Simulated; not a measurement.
# Cd3Ni: a trial structure relaxed, part 3 of 3

Aim: relax Cd3Ni from this start, BiF3 (D0_3) type (Fm-3m, No. 225), and see where it ends.

DFT PBE, scalar-relativistic, plane waves, PAW. The steps go on from the part before.

**4. The relaxation**

The input, input.yaml:

```yaml
crystal:
  lattice:
    - [0.0, 3.3148489937, 3.3148489937]
    - [3.3148489937, 0.0, 3.3148489937]
    - [3.3148489937, 3.3148489937, 0.0]
  atoms:
    - { symbol: Cd, position: [0.5, 0.5, 0.5] }
    - { symbol: Cd, position: [0.25, 0.25, 0.25] }
    - { symbol: Cd, position: [0.75, 0.75, 0.75] }
    - { symbol: Ni, position: [0.0, 0.0, 0.0] }
basis:
  ecutwfc: 420
kpoints:
  mp_grid: { grid: [12, 12, 12] }
hamiltonian:
  xc: pbe
scf:
  occupations: { method: gaussian, width: 0.1 }
output:
  forces: true
  stress: true
  eigenvalues: true
relax:
  adjacent_minimum: "off"
  f_tol: 0.01
  max_steps: 80
  cell: { stress_tol: 0.05 }
```

Started as:

```sh
> dft run input.yaml --threads 1 --pin off --max-ram 2560MiB --backend cpu --events-out ev --progress --plain --runs-dir out
```

The log of the run:

```text
Warning: RAYON_NUM_THREADS=1 ignored (pool sized by the plan → 1); use --threads N
Engine: dft, aarch64-unknown-linux-gnu
Pseudopotentials: kind: paw
Pseudopotential: Cd, paw, valence charge 20, recommended cutoff 420 eV (normal), Cd.paw
Pseudopotential: Ni, paw, valence charge 18, recommended cutoff 420 eV (normal), Ni.paw
Functional definition: PBE
  parameter kappa = 0.804
  parameter beta = 0.06672455060314922
  exchange = pbe_x(kappa = kappa, mu = beta*pi^2/3)
  correlation = pbe_c(beta = beta)
Crystal: 4 atoms, lattice volume = 72.849 Å³
Basis set: ecut = 420 eV, 1411 PW (Γ), exchange–correlation on 64×64×64 points (8 copies of the dense FFT grid, shifted against one another)
Bands: 47, of which v1, the nominal top of the filled ones, is band 39 counted from 1 (38 counted from 0)
Symmetry: 48 space group operations
Space group: Fm-3m (ITA 225), of the structure as read, at distance tolerance 4.2e-5 Å
k-points: 72 of 1728
Non-local potential: Cd, projectors of the file, l = 0: 3, l = 1: 2, l = 2: 2, l = 3: 1
Non-local potential: Ni, projectors of the file, l = 0: 3, l = 1: 2, l = 2: 3, l = 3: 1
PAW form: soft (Blöchl's): semilocal exchange-correlation on the pseudo side does not see the compensation charge
PAW one-centre angular grid: Cd, 590 points (default); XC on 64 Gauss nodes
PAW one-centre angular grid: Ni, 590 points (default); XC on 64 Gauss nodes
Initial density: superposition of atomic densities (neutral atoms: chi_scale 0, normalization atom), corrected by the library's trained network
Initial wavefunctions: pseudopotential atomic-orbital guess
Functional: x = pbe(κ = 0.804, μ = 0.2195149727645171), c = pbe(β = 0.06672455060314922)
SCF iter   1: F=—  HF=-30602.675777 eV  |F-HF|=—  |Δ(HF+E_count)|=         —  Δρ=6.71e-3  dr2=3.02e-2  ethr=1.77e-3  ⟨swp⟩=5.8  Hψ=11120  notcnv=0  defer=38
preconditioner: auto → Kerker (q_TF=auto, 2.760 Å⁻¹)  [metal: Δε(μ)=0.016 eV  Ē_g=11.886 eV  σ=0.100 eV  W_gap=0.09  n_scr=26 (ndim 8)  ℏωp=29.5 eV  f_vac=0.000  D(μ)=1.61/eV (n_scr^D=14)]
SCF iter   2: F=—  HF=-30602.674607 eV  |F-HF|=—  |Δ(HF+E_count)|=   1.17e-3  Δρ=2.88e-3  dr2=7.05e-3  ethr=3.87e-5  ⟨swp⟩=1.4  Hψ=4003  notcnv=0  defer=50
SCF iter   3: F=—  HF=-30602.673921 eV  |F-HF|=—  |Δ(HF+E_count)|=   6.86e-4  Δρ=4.44e-4  dr2=3.15e-4  ethr=9.04e-6  ⟨swp⟩=1.0  Hψ=3228  notcnv=0  defer=50
SCF iter   4: F=—  HF=-30602.673901 eV  |F-HF|=—  |Δ(HF+E_count)|=   1.99e-5  Δρ=2.43e-4  dr2=3.44e-5  ethr=4.03e-7  ⟨swp⟩=2.0  Hψ=5295  notcnv=0  defer=50
SCF iter   5: F=—  HF=-30602.673890 eV  |F-HF|=—  |Δ(HF+E_count)|=   1.11e-5  Δρ=5.03e-5  dr2=2.81e-6  ethr=4.41e-8  ⟨swp⟩=2.0  Hψ=4362  notcnv=0  defer=50
SCF iter   6: F=-30602.673890 eV  HF=-30602.673890 eV  |F-HF|=4.97e-8  |Δ(HF+E_count)|=   4.90e-7  Δρ=9.04e-6  dr2=9.37e-8  ethr=1.28e-10  ⟨swp⟩=7.1  Hψ=16165  notcnv=0
SCF 1 converged in 6 iterations: F = -30602.673890 eV  dr2 = 9.37e-8
relax step   1: F+E_penalty+E_count = -30602.67388985 eV  Δ(F+E_penalty+E_count) = +0.000e0 eV  max|allowed force component| = 3.325e-18 eV/Å  Δτ_max = 0.0000 Å  P = +0.184 GPa  Ω = 72.849 Å³  (6 SCF iters, dr2 threshold 1.00e-7 eV, accepted)
Crystal: 4 atoms, lattice volume = 73.160 Å³
Basis set: ecut = 420 eV, 1459 PW (Γ), exchange–correlation on 64×64×64 points (8 copies of the dense FFT grid, shifted against one another)
Initial density: handed on by an earlier stage of this run
Initial wavefunctions: those handed on with the density
iter 1 solved again at ethr=7.74e-7 eV; its pass at ethr=3.10e-3 eV (dr2=6.04e-4 eV) is discarded
SCF iter   1: F=—  HF=-30602.673843 eV  |F-HF|=—  |Δ(HF+E_count)|=         —  Δρ=8.62e-4  dr2=6.53e-4  ethr=7.74e-7  ⟨swp⟩=2.1  Hψ=13602  notcnv=0
preconditioner: auto → Kerker (q_TF=auto, 2.758 Å⁻¹)  [metal: Δε(μ)=0.025 eV  Ē_g=11.847 eV  σ=0.100 eV  W_gap=0.14  n_scr=26 (ndim 8)  ℏωp=29.4 eV  f_vac=0.000  D(μ)=1.57/eV (n_scr^D=14)]
SCF iter   2: F=—  HF=-30602.673818 eV  |F-HF|=—  |Δ(HF+E_count)|=   2.53e-5  Δρ=3.61e-4  dr2=1.65e-4  ethr=7.74e-7  ⟨swp⟩=1.0  Hψ=3384  notcnv=0
SCF iter   3: F=—  HF=-30602.673789 eV  |F-HF|=—  |Δ(HF+E_count)|=   2.86e-5  Δρ=8.76e-5  dr2=1.33e-5  ethr=2.12e-7  ⟨swp⟩=1.0  Hψ=3384  notcnv=0
SCF iter   4: F=—  HF=-30602.673783 eV  |F-HF|=—  |Δ(HF+E_count)|=   6.94e-6  Δρ=4.74e-5  dr2=1.13e-6  ethr=1.70e-8  ⟨swp⟩=1.9  Hψ=3513  notcnv=0
SCF iter   5: F=—  HF=-30602.673782 eV  |F-HF|=—  |Δ(HF+E_count)|=   1.65e-7  Δρ=1.17e-5  dr2=9.68e-8  ethr=1.45e-9  ⟨swp⟩=2.0  Hψ=3783  notcnv=0
SCF iter   6: F=-30602.673782 eV  HF=-30602.673782 eV  |F-HF|=5.17e-9  |Δ(HF+E_count)|=   1.05e-8  Δρ=2.38e-6  dr2=5.03e-9  ethr=1.08e-10  ⟨swp⟩=4.0  Hψ=9864  notcnv=0
SCF 2 converged in 6 iterations: F = -30602.673782 eV  dr2 = 5.03e-9
relax step   2: F+E_penalty+E_count = -30602.67378238 eV  Δ(F+E_penalty+E_count) = +1.075e-4 eV  max|allowed force component| = 1.908e-17 eV/Å  Δτ_max = 0.0000 Å  P = -0.154 GPa  Ω = 73.160 Å³  energy of the carried Pulay correction = -1.345e-4 eV  (6 SCF iters, dr2 threshold 8.44e-8 eV, accepted)
Crystal: 4 atoms, lattice volume = 73.018 Å³
iter 1 solved again at ethr=1.55e-7 eV; its pass at ethr=3.10e-3 eV (dr2=1.21e-4 eV) is discarded
SCF iter   1: F=—  HF=-30602.673911 eV  |F-HF|=—  |Δ(HF+E_count)|=         —  Δρ=3.91e-4  dr2=1.33e-4  ethr=1.55e-7  ⟨swp⟩=2.1  Hψ=13225  notcnv=0
preconditioner: auto → Kerker (q_TF=auto, 2.758 Å⁻¹)  [metal: Δε(μ)=0.025 eV  Ē_g=11.856 eV  σ=0.100 eV  W_gap=0.14  n_scr=26 (ndim 8)  ℏωp=29.5 eV  f_vac=0.000  D(μ)=1.55/eV (n_scr^D=14)]
SCF iter   2: F=—  HF=-30602.673919 eV  |F-HF|=—  |Δ(HF+E_count)|=   8.36e-6  Δρ=1.61e-4  dr2=3.27e-5  ethr=1.55e-7  ⟨swp⟩=1.0  Hψ=3384  notcnv=0
SCF iter   3: F=—  HF=-30602.673913 eV  |F-HF|=—  |Δ(HF+E_count)|=   6.17e-6  Δρ=3.96e-5  dr2=2.67e-6  ethr=4.20e-8  ⟨swp⟩=1.0  Hψ=3384  notcnv=0
SCF iter   4: F=—  HF=-30602.673913 eV  |F-HF|=—  |Δ(HF+E_count)|=   3.57e-7  Δρ=2.10e-5  dr2=2.17e-7  ethr=3.43e-9  ⟨swp⟩=1.9  Hψ=3514  notcnv=0
iter 5 did not close the SCF: its close was put off for the readings that it lacked (scf_convergence_deferred on its scf_iter line)
SCF iter   5: F=-30602.673913 eV  HF=-30602.673913 eV  |F-HF|=1.34e-8  |Δ(HF+E_count)|=   3.18e-8  Δρ=5.32e-6  dr2=1.96e-8  ethr=2.78e-10  ⟨swp⟩=2.0  Hψ=3781  notcnv=0
SCF iter   6: F=-30602.673913 eV  HF=-30602.673913 eV  |F-HF|=9.82e-10  |Δ(HF+E_count)|=   2.10e-9  Δρ=1.03e-6  dr2=1.02e-9  ethr=2.52e-11  ⟨swp⟩=2.0  Hψ=10129  notcnv=0
SCF 3 converged in 6 iterations: F = -30602.673913 eV  dr2 = 1.02e-9
relax step   3: F+E_penalty+E_count = -30602.67391277 eV  Δ(F+E_penalty+E_count) = -1.304e-4 eV  max|allowed force component| = 1.764e-17 eV/Å  Δτ_max = 0.0000 Å  P = -0.001 GPa  Ω = 73.018 Å³  energy of the carried Pulay correction = -7.311e-5 eV  (6 SCF iters, dr2 threshold 5.93e-8 eV, accepted)
Initial wavefunctions: pseudopotential atomic-orbital guess (no wavefunctions were taken with the density)
iter 1 solved again at ethr=2.76e-8 eV; its pass at ethr=3.10e-3 eV (dr2=2.16e-5 eV) is discarded
SCF iter   1: F=—  HF=-30602.673816 eV  |F-HF|=—  |Δ(HF+E_count)|=         —  Δρ=2.44e-4  dr2=9.05e-7  ethr=2.76e-8  ⟨swp⟩=3.0  Hψ=20911  notcnv=0
preconditioner: auto → Kerker (q_TF=auto, 2.758 Å⁻¹)  [metal: Δε(μ)=0.024 eV  Ē_g=11.857 eV  σ=0.100 eV  W_gap=0.14  n_scr=26 (ndim 8)  ℏωp=29.5 eV  f_vac=0.000  D(μ)=1.56/eV (n_scr^D=14)]
SCF iter   2: F=—  HF=-30602.673955 eV  |F-HF|=—  |Δ(HF+E_count)|=   1.39e-4  Δρ=1.24e-4  dr2=2.33e-7  ethr=1.16e-9  ⟨swp⟩=1.0  Hψ=3384  notcnv=0
SCF iter   3: F=—  HF=-30602.674000 eV  |F-HF|=—  |Δ(HF+E_count)|=   4.51e-5  Δρ=1.07e-6  dr2=3.70e-10  ethr=2.99e-10  ⟨swp⟩=1.1  Hψ=3391  notcnv=0
SCF iter   4: F=—  HF=-30602.674000 eV  |F-HF|=—  |Δ(HF+E_count)|=   1.01e-9  Δρ=4.21e-7  dr2=1.09e-10  ethr=1.00e-12  ⟨swp⟩=2.0  Hψ=6182  notcnv=0
iter 5 did not close the SCF: its close was put off for the readings that it lacked (scf_convergence_deferred on its scf_iter line)
SCF iter   5: F=-30602.674000 eV  HF=-30602.674000 eV  |F-HF|=1.09e-11  |Δ(HF+E_count)|=  1.46e-11  Δρ=2.04e-7  dr2=2.95e-11  ethr=1.00e-12  ⟨swp⟩=1.0  Hψ=3384  notcnv=0
iter 6 did not close the SCF: its close was put off for the readings that it lacked (scf_convergence_deferred on its scf_iter line)
SCF iter   6: F=-30602.674000 eV  HF=-30602.674000 eV  |F-HF|=1.46e-11  |Δ(HF+E_count)|=  1.09e-11  Δρ=5.13e-8  dr2=2.38e-12  ethr=1.00e-12  ⟨swp⟩=1.0  Hψ=3384  notcnv=0
iter 7 did not close the SCF: its close was put off for the readings that it lacked (scf_convergence_deferred on its scf_iter line)
SCF iter   7: F=-30602.674000 eV  HF=-30602.674000 eV  |F-HF|=7.28e-12  |Δ(HF+E_count)|=  7.28e-12  Δρ=2.32e-8  dr2=3.49e-13  ethr=1.00e-12  ⟨swp⟩=1.0  Hψ=3384  notcnv=0
iter 8 did not close the SCF: its close was put off for the readings that it lacked (scf_convergence_deferred on its scf_iter line)
SCF iter   8: F=-30602.674000 eV  HF=-30602.674000 eV  |F-HF|=3.64e-12  |Δ(HF+E_count)|=    0.00e0  Δρ=3.93e-9  dr2=1.58e-14  ethr=1.00e-12  ⟨swp⟩=1.0  Hψ=3384  notcnv=0
SCF iter   9: F=-30602.674000 eV  HF=-30602.674000 eV  |F-HF|=3.64e-12  |Δ(HF+E_count)|=    0.00e0  Δρ=1.31e-9  dr2=1.03e-15  ethr=1.00e-12  ⟨swp⟩=1.7  Hψ=7173  notcnv=0
SCF 4 converged in 9 iterations: F = -30602.674000 eV  dr2 = 1.03e-15
relax step   4: F+E_penalty+E_count = -30602.67400034 eV  Δ(F+E_penalty+E_count) = -8.757e-5 eV  max|allowed force component| = 1.836e-17 eV/Å  Δτ_max = 0.0000 Å  P = -0.002 GPa  Ω = 73.018 Å³  stress off target by 2.08e-3 GPa  SCF on the basis re-selected at this cell (its energy is not comparable with the rows above)  (9 SCF iters)
basis re-selected at this cell: Δ(F+E_penalty+E_count) = -8.757e-5 eV, ΔP = -0.001 GPa vs the last step (what re-selecting the basis moved, of the pressure what is left beyond the Pulay correction that the steps carried, after the strain that the cell walked since its last selection, with what the two solves' SCF thresholds leave and, on support functions, any second-order correction that the steps lacked; it is no measure of the basis error at this ecutwfc). This SCF's stress stands 2.08e-3 GPa from its target on what of the cell is left free (relax.cell.stress_tol is 5.00e-2 GPa) and its largest allowed force component is 1.84e-17 eV/Å (relax.f_tol is 1.00e-2 eV/Å): within both
SCF converged after 9 iterations
Free energy (F): -30602.674000 eV
Harris-Foulkes:  -30602.674000 eV  (|F-HF|=3.64e-12)
Internal energy: -30602.666212 eV  (E = F + TS)
E sigma→0 (E₀):  -30602.670106 eV
Entropy (-TS):   -0.007789 eV (-1.947 meV/atom)
Fermi energy:    15.656022 eV
--- Per-component energies (eV) ---
  E_band       = -1435.154281
  E_kinetic    = 1798.478405
  E_local      = -12191.261296  (includes V_loc(G=0)·N_el)
  E_nonlocal   = 742.180850
  E_hartree    = 5573.169653
  E_xc         = -615.422856
  E_vxc        = -774.919402  (∫ρ·V_xc dr)
  E_paw        = -13884.523007  (= ΣΔE_a)
  E_vpaw       = -2155.972676  (= ΣTr[D̂ρ^β])
  E_aug_tail   = 0.000533  (compensation charges beyond the density's cutoff)
  E_ewald      = -12025.288494
  E_smearing   = -0.007789  (= −TS)
  E_closure    = -0.000000  (closes the sum)
  Σ components = -30602.674000   (vs F -30602.674000, Δ=0.00e0)
--- Forces (eV/Å), atoms counted from 1 ---
  atom   1  Cd     0.00000000    -0.00000000    -0.00000000
  atom   2  Cd     0.00000000     0.00000000     0.00000000
  atom   3  Cd    -0.00000000    -0.00000000    -0.00000000
  atom   4  Ni     0.00000000    -0.00000000     0.00000000
  max |Σ_I F_I| component: 5.20e-18 eV/Å
--- Stress (GPa, compression-positive) ---
       -0.002081       0.000000       0.000000
        0.000000      -0.002081       0.000000
        0.000000       0.000000      -0.002081
  P = ⅓ Tr σ = -0.0021 GPa (-0.021 kbar)
--- Band table (eV; the first three rows and the last of 72) ---
  k-point 0: bands = ["-87.5170", "-87.2336", "-87.2327", "-86.6999", "-48.5695", "-48.5695", "-48.5695", "-48.2861", "-48.2861", "-48.2861", "-48.2774", "-48.2774", "-48.2774", "-47.1285", "-47.1285", "-47.1285", "5.9010", "5.9010", "6.1870", "6.1870", "6.1870", "6.4442", "6.4442", "6.4442", "6.6123", "7.1592", "7.1592", "7.3306", "7.3306", "7.3306", "7.3735", "7.3735", "14.2152", "14.2152", "14.2152", "14.7181", "14.7181", "18.2835", "18.7741", "19.1788", "19.1788", "19.1788", "19.3432", "19.3432", "19.3432", "20.4179", "20.4179"]
  k-point 1: bands = ["-87.5170", "-87.2336", "-87.2327", "-86.6999", "-48.5696", "-48.5696", "-48.5695", "-48.2859", "-48.2859", "-48.2858", "-48.2777", "-48.2775", "-48.2775", "-47.1285", "-47.1285", "-47.1285", "5.9183", "5.9183", "6.1482", "6.1682", "6.1682", "6.4694", "6.4694", "6.4908", "6.7029", "7.1547", "7.1547", "7.2958", "7.2958", "7.2999", "7.3921", "7.3921", "14.1131", "14.2212", "14.2212", "14.7022", "14.7022", "17.4495", "18.2594", "18.6845", "18.6845", "19.2685", "19.8883", "19.8883", "20.1256", "20.3506", "20.3506"]
  k-point 2: bands = ["-87.5170", "-87.2336", "-87.2328", "-86.6999", "-48.5697", "-48.5697", "-48.5694", "-48.2855", "-48.2855", "-48.2851", "-48.2785", "-48.2779", "-48.2779", "-47.1285", "-47.1284", "-47.1284", "5.9684", "5.9684", "6.0869", "6.1278", "6.1278", "6.5288", "6.5288", "6.5721", "6.9755", "7.1348", "7.1348", "7.2152", "7.2384", "7.2384", "7.4092", "7.4092", "13.7516", "14.2322", "14.2322", "14.6647", "14.6647", "16.1531", "18.0715", "18.2586", "18.2586", "19.6681", "19.7689", "19.7689", "19.9696", "20.9243", "20.9243"]
  k-point 71: bands = ["-87.5169", "-87.2332", "-87.2332", "-86.6999", "-48.5707", "-48.5693", "-48.5693", "-48.2873", "-48.2841", "-48.2812", "-48.2812", "-48.2781", "-48.2781", "-47.1285", "-47.1285", "-47.1284", "5.9620", "5.9620", "6.0383", "6.1095", "6.2960", "6.6652", "6.6652", "6.7323", "6.9599", "7.0059", "7.0059", "7.0177", "7.2993", "7.2993", "7.5597", "11.2771", "11.6153", "11.6153", "12.2709", "14.6363", "14.6363", "14.6635", "14.7156", "14.9921", "20.0766", "20.0766", "20.1147", "20.2962", "26.0737", "26.1812", "26.1993"]
--- Relaxed structure (3 steps of the walk, 3 accepted, 1 SCFs on fresh bases) ---
  F+E_penalty+E_count = -30602.67400034 eV   max|allowed force component| = 1.836e-17 eV/Å   (the final SCF, on the basis selected at the relaxed cell)
  cell:  # Å, volume = 73.0176 Å³
    - [4.0762976263164716e-34, 3.3174098682414193, 3.3174098682414193]
    - [3.3174098682414193, 1.5286116098686772e-34, 3.3174098682414193]
    - [3.3174098682414193, 3.3174098682414193, 2.2929174148030154e-34]
  atoms:
    - { symbol: Cd, position: [0.5, 0.5, 0.5] }
    - { symbol: Cd, position: [0.25, 0.25, 0.25] }
    - { symbol: Cd, position: [0.75, 0.75, 0.75] }
    - { symbol: Ni, position: [-1.0323071814243328e-34, 6.58685079669417e-35, 6.095118341840825e-35] }
```

Run time: 62 s. Hardware: 1 thread of Arm Neoverse V1, shared host; peak memory 0.47 GiB.

Relaxation path:

| step | energy from step 1 (eV/cell) | largest force component (eV/Å) | pressure (GPa) | volume (Å³) |
| --- | --- | --- | --- | --- |
| 1 | 0.0000 | 0.0000 | 0.18 | 72.85 |
| 2 | 0.0001 | 0.0000 | -0.15 | 73.16 |
| 3 | 0.0000 | 0.0000 | 0.00 | 73.02 |
| 4 | -0.0001 | 0.0000 | 0.00 | 73.02 |

Step 1 is the start. Step 4 repeats the geometry before it on a plane-wave basis chosen anew for that cell, so its energy need not be comparable with the rows above.

Lengths and angles in the start's conventional setting:

|  | before | after | change |
| --- | --- | --- | --- |
| a (Å) | 6.630 | 6.635 | +0.1 % |
| b (Å) | 6.630 | 6.635 | +0.1 % |
| c (Å) | 6.630 | 6.635 | +0.1 % |
| volume (Å³/atom) | 18.21 | 18.25 | +0.2 % |
| shortest distance (Å) | 2.871 | 2.873 | +0.1 % |
| space group (0.01 Å) | Fm-3m | Fm-3m | same |

The run keeps the 48 symmetry operations of the start, so it could not have lowered the symmetry.

**5. Results**

The summary covers parts 1 to 3. Changes of volume or cell count from the first structure of part 1.

Formation energies count from the elements, computed with the same settings in runs not shown here.

| quantity | value |
| --- | --- |
| cell (conventional) | a = 6.635 Å, b = 6.635 Å, c = 6.635 Å, α = 90.00°, β = 90.00°, γ = 90.00° |
| space group | Fm-3m (No. 225) |
| volume | 18.25 Å³/atom |
| gap on the mesh | none (metal) |
| formation energy from the elements | +0.102 eV/atom |

In words: The space group stayed Fm-3m, and from the first guess the volume went from 19.54 to 18.25 Å³/atom. The formation energy of +0.10 eV/atom is positive, so the elements lie lower than this structure; another structure of the compound can lie lower. A spin-polarised run here lost its starting moments, which speaks against magnetism, though one start doesn't rule it out.
